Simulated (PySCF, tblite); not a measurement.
# C₇H₁₀O₃S, a complex of two parts: infrared bands, NMR shifts, interaction energy, core binding energies and electronic excitations

Aim: the infrared bands, NMR shifts, interaction energy, core binding energies and electronic excitations of `CS(=O)(=O)O` with `c1ccccc1`.

Programs: tblite 0.8.0 and PySCF 2.14.0. All values are calculated, for the isolated system unless a continuum is named. Atoms count from 0, parts from 1.

## Step 1: Starting point

21 atoms, charge 0, multiplicity 1; geometry: rigid parts in contact. Parts: 1 = atoms 0–8, `CS(=O)(=O)O`, charge 0; 2 = atoms 9–20, `c1ccccc1`, charge 0.

## Step 2: Search for minima with GFN2-xTB

Job settings and geometry (Å):

```
{"job": {"kind": "dock", "xc": "GFN2-xTB", "basis": "xTB"}, "charge": 0, "multiplicity": 1, "parts": [{"atoms": "0-8", "charge": 0, "multiplicity": 1}, {"atoms": "9-20", "charge": 0, "multiplicity": 1}]}
C     -1.073287    -0.393775     0.106664
S      0.461059     0.525795     0.210990
O      0.753205     0.815744     1.573457
O      0.479114     1.588335    -0.747500
O      1.492918    -0.596871    -0.324953
H     -1.853061     0.217303     0.539386
H     -1.272204    -0.597218    -0.935520
H     -0.935607    -1.303125     0.673376
H      1.947863    -0.256188    -1.095900
C     -1.894078     3.761223     3.210484
C     -2.604892     4.864636     2.769642
C     -2.292923     5.448096     1.553400
C     -1.267410     4.931009     0.780121
C     -0.554379     3.829764     1.222434
C     -0.869099     3.243633     2.436662
H     -2.138732     3.304949     4.158837
H     -3.403034     5.270370     3.374462
H     -2.848490     6.307826     1.207873
H     -1.023866     5.386878    -0.168614
H      0.248157     3.428532     0.620467
H     -0.314433     2.382391     2.779943
```

Method: GFN2-xTB search for minima from random contacts, gas phase.

The run is started by

```sh
$ OMP_NUM_THREADS=1 python cluster_run.py task.json out
```

The driver reads the jobs from task.json and runs them one after another.

The program printed:

```text
step      E/eV     max force
  0    -966.07132    0.159
  1    -966.07238    0.140
  2    -966.07371    0.110
  3    -966.07499    0.149
  4    -966.07603    0.135
  5    -966.07710    0.158
  6    -966.07831    0.147
  7    -966.07975    0.134
  8    -966.08144    0.138
  9    -966.08331    0.115
 10    -966.08510    0.135
 11    -966.08687    0.103
 12    -966.08882    0.130
 13    -966.09096    0.144
 14    -966.09300    0.127
 15    -966.09465    0.098
 16    -966.09604    0.089
 17    -966.09734    0.105
 18    -966.09847    0.090
 19    -966.09936    0.066
 20    -966.10009    0.064
 21    -966.10074    0.065
 22    -966.10129    0.050
 23    -966.10169    0.033
 24    -966.10194    0.033
 25    -966.10211    0.034
 26    -966.10223    0.034
 27    -966.10238    0.034
 28    -966.10258    0.028
 29    -966.10279    0.040
 30    -966.10303    0.042
 31    -966.10331    0.037
 32    -966.10368    0.041
 33    -966.10416    0.037
 34    -966.10462    0.042
 35    -966.10493    0.045
 36    -966.10523    0.040
 37    -966.10571    0.042
 38    -966.10633    0.047
 39    -966.10704    0.053
 40    -966.10769    0.056
 41    -966.10830    0.054
 42    -966.10901    0.060
 43    -966.10997    0.067
 44    -966.11125    0.088
 45    -966.11298    0.103
 46    -966.11531    0.110
 47    -966.11756    0.099
 48    -966.11843    0.188
 49    -966.11369    0.561
 50    -966.11935    0.054
 51    -966.11963    0.051
 52    -966.12073    0.067
 53    -966.12105    0.048
 54    -966.12154    0.055
 55    -966.12186    0.065
 56    -966.12240    0.065
 57    -966.12277    0.048
 58    -966.12317    0.046
 59    -966.12360    0.057
 60    -966.12417    0.066
 61    -966.12481    0.061
 62    -966.12550    0.058
 63    -966.12628    0.064
 64    -966.12719    0.069
 65    -966.12814    0.090
 66    -966.12896    0.080
 67    -966.12960    0.061
 68    -966.13019    0.060
 69    -966.13096    0.068
 70    -966.13213    0.077
 71    -966.13308    0.063
 72    -966.13365    0.067
 73    -966.13402    0.144
 74    -966.13460    0.064
 75    -966.13524    0.042
 76    -966.13610    0.050
 77    -966.13678    0.068
 78    -966.13732    0.059
 79    -966.13773    0.037
 80    -966.13792    0.029
 81    -966.13804    0.018
 82    -966.13814    0.023
 83    -966.13821    0.023
 84    -966.13826    0.017
 85    -966.13830    0.016
 86    -966.13835    0.015
 87    -966.13841    0.026
 88    -966.13847    0.026
 89    -966.13854    0.026
 90    -966.13862    0.021
 91    -966.13873    0.020
 92    -966.13887    0.028
 93    -966.13907    0.031
 94    -966.13930    0.034
 95    -966.13959    0.051
 96    -966.13989    0.039
 97    -966.14027    0.071
 98    -966.14072    0.057
 99    -966.14138    0.050
100    -966.14194    0.049
101    -966.14247    0.044
102    -966.14282    0.046
103    -966.14320    0.054
104    -966.14367    0.062
105    -966.14439    0.068
106    -966.14487    0.063
107    -966.14534    0.080
108    -966.14576    0.052
109    -966.14619    0.048
110    -966.14663    0.043
111    -966.14683    0.050
112    -966.14714    0.077
113    -966.14754    0.082
114    -966.14802    0.073
115    -966.14835    0.041
116    -966.14865    0.034
117    -966.14889    0.033
118    -966.14912    0.036
119    -966.14929    0.030
120    -966.14944    0.024
121    -966.14956    0.020
122    -966.14967    0.029
123    -966.14977    0.027
124    -966.14988    0.026
125    -966.14997    0.021
126    -966.15006    0.018
127    -966.15013    0.030
128    -966.15020    0.025
129    -966.15026    0.020
130    -966.15031    0.015
131    -966.15035    0.014

distinct minima (kcal/mol above the one taken): 0.00 -0.42 0.94 2.32
by PBE0-D3(BJ)/def2-SVP single points: 0.00 0.57 1.26 3.69
binding energy -4.521 kcal/mol
```

It took 70 s on 1 thread of AMD EPYC 7R43, shared host.

Relaxation path:

```csv
step,energy from step 0 (eV),largest force (eV/Å)
0,0.0000,0.1594
5,-0.0058,0.1582
10,-0.0138,0.1353
15,-0.0233,0.0976
20,-0.0288,0.0648
25,-0.0308,0.0343
30,-0.0317,0.0424
35,-0.0336,0.0459
40,-0.0364,0.0559
45,-0.0417,0.1026
50,-0.0480,0.0542
55,-0.0505,0.0650
60,-0.0529,0.0662
65,-0.0568,0.0902
70,-0.0608,0.0765
75,-0.0639,0.0422
80,-0.0666,0.0290
85,-0.0670,0.0167
90,-0.0673,0.0204
95,-0.0683,0.0508
100,-0.0706,0.0487
105,-0.0731,0.0688
110,-0.0753,0.0427
115,-0.0770,0.0409
120,-0.0781,0.0241
125,-0.0787,0.0210
130,-0.0790,0.0150
131,-0.0790,0.0142
```

Distances of close pairs at the start and the end, largest changes first:

```csv
bond,before (Å),after (Å),change (Å)
C13–C14,1.385,1.387,+0.002
C0–S1,1.792,1.790,-0.002
C0–H5,1.081,1.082,+0.001
S1–O4,1.616,1.615,-0.001
C12–C13,1.384,1.385,+0.001
S1–O3,1.431,1.432,+0.001
C9–C10,1.385,1.385,+0.001
C11–C12,1.385,1.385,+0.001
```

Contacts between the parts in the structure taken on (a selection, picked against the atoms' radii; other short pairs can be missing):

| atoms | distance (Å) | kind (by distance and angle) | angle (°) |
| --- | --- | --- | --- |
| H20···O2 | 2.42 | weak hydrogen bond | 139 |
| H19···O3 | 2.46 | weak hydrogen bond | 149 |

Minima and a leading contact of each: 0.00 kcal/mol, H20···O2 2.42 Å (weak hydrogen bond); -0.42 kcal/mol, S1···C11 3.22 Å (inside the van der Waals sum); 0.94 kcal/mol, O2···C14 3.05 Å (inside the van der Waals sum); 2.32 kcal/mol, H16···O3 2.28 Å (weak hydrogen bond).

## Step 3: Infrared spectrum: GFN2-xTB

Job settings and geometry (Å):

```
{"job": {"kind": "ir", "xc": "GFN2-xTB", "basis": "xTB"}, "charge": 0, "multiplicity": 1, "parts": [{"atoms": "0-8", "charge": 0, "multiplicity": 1}, {"atoms": "9-20", "charge": 0, "multiplicity": 1}]}
C     -1.051369     0.310716     0.080970
S      0.716155     0.429933     0.335619
O      1.005915     0.478728     1.728577
O      1.287452     1.417754    -0.529394
O      1.180982    -1.004238    -0.244148
H     -1.497507     1.239524     0.411575
H     -1.219586     0.150226    -0.973988
H     -1.401219    -0.522922     0.672002
H      1.771692    -0.858884    -0.984001
C     -1.775688     3.676418     3.224993
C     -2.614399     4.700251     2.816066
C     -2.487949     5.230991     1.543666
C     -1.520041     4.741607     0.682058
C     -0.678825     3.719463     1.090772
C     -0.808436     3.184689     2.363917
H     -1.874397     3.264251     4.218842
H     -3.366094     5.085922     3.489765
H     -3.142017     6.029117     1.223677
H     -1.419055     5.160939    -0.308442
H      0.083157     3.338314     0.426185
H     -0.151950     2.386508     2.676996
```

Method: GFN2-xTB harmonic vibrations, gas phase.

The program printed:

```text
mode    cm-1     km/mol
  1      14.6      1.60
  2      23.9      2.13
  3      32.5      1.88
  4      50.1      0.49
  5      65.9      5.22
  6      78.2      3.31
  7     126.2      0.52
  8     166.0    105.04
  9     275.7     10.73
 10     282.3      0.59
 11     368.9      0.03
 12     373.6      0.79
 13     386.1     23.69
 14     436.8    119.45
 15     478.9    154.11
 16     578.9      0.01
 17     580.9      0.04
 18     659.2      0.07
 19     691.9     79.87
 20     704.3     46.20
 21     753.4    369.47
 22     823.7     19.14
 23     852.0     31.97
 24     884.8    241.51
 25     886.8     19.51
 26     895.9      9.72
 27     933.1      0.01
 28     937.8      0.30
 29     957.1      0.02
 30     959.2      0.59
 31    1065.8      0.31
 32    1089.6      0.42
 33    1091.0      0.85
 34    1134.7    346.41
 35    1177.1      0.73
 36    1197.1      0.07
 37    1200.1      0.93
 38    1259.6     67.44
 39    1295.2    470.51
 40    1303.7     14.78
 41    1316.5      0.05
 42    1412.1      7.97
 43    1417.9      9.27
 44    1457.9      0.27
 45    1458.9      0.03
 46    1596.8      0.15
 47    1597.5      0.01
 48    3068.3      5.25
 49    3069.0      0.68
 50    3073.8     14.57
 51    3080.0     68.19
 52    3087.9     61.82
 53    3092.6     37.68
 54    3093.3      1.09
 55    3103.2      5.52
 56    3106.3      1.09
 57    3610.5     67.27
```

It took 1.7 s on 1 thread of AMD EPYC 7R43, shared host; peak memory 0.27 GiB.

The strongest bands and the atoms that carry them:

| cm⁻¹ | km/mol | atoms |
| --- | --- | --- |
| 437 | 119.5 | O3 30 %, O2 27 %, O4 19 %, S1 15 % |
| 479 | 154.1 | O3 27 %, O2 27 %, C0 18 %, S1 16 % |
| 753 | 369.5 | S1 40 %, O4 25 %, C0 20 % |
| 885 | 241.5 | H8 48 %, O4 13 % |
| 1135 | 346.4 | O3 39 %, O2 30 %, S1 26 % |
| 1295 | 470.5 | S1 44 %, O2 32 %, O3 20 % |

Strongest bands of the parts alone (cm⁻¹, km/mol): part 1: 752 (325), 1137 (345), 1299 (560); part 2: 692 (33), 3084 (128), 3085 (128).

On forming the cluster at 298.15 K and 1 atm (harmonic, kcal/mol): zero-point energy +0.53, all enthalpy terms beyond the electronic energy +1.30, −TΔS +8.78.

(Part 1 of 4 ends here.)
